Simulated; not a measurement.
I need vertical energies of changing the electron count of C3H6AlI, SMILES C=C(I)[CH2][AlH2]. Use the DFT code, driven from Python. Settings (for the species named): r2scan0, def2-TZVP basis, multiplicity 1.

Input file `c3h6ali.xyz`:
```text
11

C    -1.55370   -0.04930   -0.75960
C    -0.31220    0.28960   -0.93610
I     0.51600    0.15910   -2.87890
C     0.61550    0.74760    0.21740
Al    1.04340   -0.81620    1.37200
H    -2.20480   -0.30260   -1.61850
H    -2.04270    0.06460    0.21050
H     1.52330    1.19880   -0.16470
H     0.01290    1.52410    0.86070
H     2.57880   -1.20840    1.59180
H    -0.11130   -1.66430    2.12610
```

Script `c3h6ali.py`:
```python
'''Vertical ionisation energy of C3H6AlI.'''

import dft as az


def energy(molecule, charge=0, unpaired=0):
    calc = (
        molecule.calculation()
        .basis(gaussian='def2-TZVP')
        .functional('r2scan0')
    )
    if charge:
        calc = calc.charge(charge)
    if unpaired:
        calc = calc.spin('collinear', total=unpaired)
    return calc.run(threads=1).report['free_energy_ev']


def main() -> None:
    molecule = az.Crystal.molecule_from_extxyz('c3h6ali.xyz')

    # total-energy differences at one geometry
    parent = energy(molecule, 0, 0)
    cation = energy(molecule, 1, 1)
    print(f'E(N)   = {parent:.5f} eV')
    print(f'E(N-1) = {cation:.5f} eV  (1 unpaired)')
    print(f'vertical ionisation energy {cation - parent:.3f} eV')


if __name__ == '__main__':
    main()
```

```console
$ python c3h6ali.py
E(N)   = -17906.02050 eV
E(N-1) = -17897.34382 eV  (1 unpaired)
vertical ionisation energy 8.677 eV
```

At this unrelaxed geometry removing an electron costs 8.68 eV.

Total energies depend on the basis set; only differences at equal settings carry meaning. The geometry is a force-field or estimated start, not a minimum of this method, and the basis set is short of its limit. All parts are taken at fixed geometry, without zero-point energy. At an unrelaxed start these energies can be a whole eV from those at the minimum, and a small affinity can change sign. def2 sets replace the cores of elements past krypton by effective core potentials. Wall time of the script: 74 s on 1 thread of Arm Neoverse V2, on a shared host, peak memory 0.85 GiB.
